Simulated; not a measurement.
# AgPb: a trial structure relaxed

Aim: relax AgPb from this start, CoSn type (P6/mmm, No. 191), and see where it ends.

Computed with an electronic-structure code (DFT PBE, scalar-relativistic, plane waves, PAW, unless a step's input says otherwise).

**1. The structure to begin with**

The structure is hexagonal, space group P6/mmm (No. 191). Conventional cell: a = 5.911 Å, b = 5.911 Å, c = 4.769 Å, α = 90.00°, β = 90.00°, γ = 120.00°. Around Ag (site symmetry mmm) lie 6 Pb at 2.93 to 2.96 Å and 4 Ag at 2.96 Å. Around Pb (site symmetry 6/mmm) lie 6 Ag at 2.96 Å. Pb (site symmetry -6m2) has 6 Ag at 2.93 Å as nearest neighbours.

Coordinates:

```cif
data_structure
_symmetry_space_group_name_H-M 'P 1'
_symmetry_Int_Tables_number 1
_cell_length_a 5.9108
_cell_length_b 5.9108
_cell_length_c 4.7689
_cell_angle_alpha 90.000
_cell_angle_beta 90.000
_cell_angle_gamma 120.000
_cell_volume 144.29
loop_
_atom_site_label
_atom_site_type_symbol
_atom_site_fract_x
_atom_site_fract_y
_atom_site_fract_z
_atom_site_occupancy
Ag1 Ag 0.50000 0.00000 0.00000 1
Ag2 Ag 0.50000 0.50000 0.00000 1
Ag3 Ag 0.00000 0.50000 0.00000 1
Pb1 Pb 0.00000 0.00000 0.00000 1
Pb2 Pb 0.33333 0.66667 0.50000 1
Pb3 Pb 0.66667 0.33333 0.50000 1
```

**2. Quick check of gap, pressure and forces**

File input.yaml:

```yaml
crystal:
  lattice:
    - [5.9107501369, 0.0, 0.0]
    - [-2.9553750684, 5.118859774, 0.0]
    - [0.0, 0.0, 4.7689006786]
  atoms:
    - { symbol: Ag, position: [0.5, 0.0, 0.0] }
    - { symbol: Ag, position: [0.5, 0.5, 0.0] }
    - { symbol: Ag, position: [0.0, 0.5, 0.0] }
    - { symbol: Pb, position: [0.0, 0.0, 0.0] }
    - { symbol: Pb, position: [0.3333333333, 0.6666666667, 0.5] }
    - { symbol: Pb, position: [0.6666666667, 0.3333333333, 0.5] }
basis:
  ecutwfc: 420
kpoints:
  mp_grid: { grid: [6, 6, 4] }
hamiltonian:
  xc: pbe
scf:
  occupations: { method: gaussian, width: 0.1 }
  lower_state_search: "off"
output:
  forces: true
  stress: true
  eigenvalues: true
```

Started as:

```bash
dft run input.yaml --threads 1 --pin off --max-ram 2560MiB --backend cpu --events-out ev --progress --plain --runs-dir out
```

Log, shortened:

```text
[...]
SCF converged after 6 iterations
Free energy (F): -58489.727079 eV
[...]
E sigma→0 (E₀):  -58489.717634 eV
Entropy (-TS):   -0.018890 eV (-3.148 meV/atom)
Fermi energy:    13.071691 eV
[...]
--- Forces (eV/Å), atoms counted from 1 ---
  atom   1  Ag     0.00000000     0.00000000     0.00000000
  atom   2  Ag     0.00000000     0.00000000     0.00000000
  atom   3  Ag     0.00000000     0.00000000     0.00000000
  atom   4  Pb    -0.00000000    -0.00000000     0.00000000
  atom   5  Pb     0.00000000     0.00000000     0.00000000
  atom   6  Pb     0.00000000    -0.00000000     0.00000000
[...]
--- Stress (GPa, compression-positive) ---
        6.303605      -0.000000       0.000000
       -0.000000       6.303605       0.000000
        0.000000       0.000000       9.564030
  P = ⅓ Tr σ = 7.3904 GPa (73.904 kbar)
--- Band table (eV; the first three rows and the last of 21) ---
[...]
```

Run time: 9.3 s. Hardware: 1 thread of Arm Neoverse V2, shared host; peak memory 0.45 GiB.

The probe gives pressure 7.4 GPa, largest force 0.00 eV/Å, gap on this mesh none (metal). Stress or forces are large, so a loose relaxation on a coarse mesh comes first.

[end of part 1 of 3]
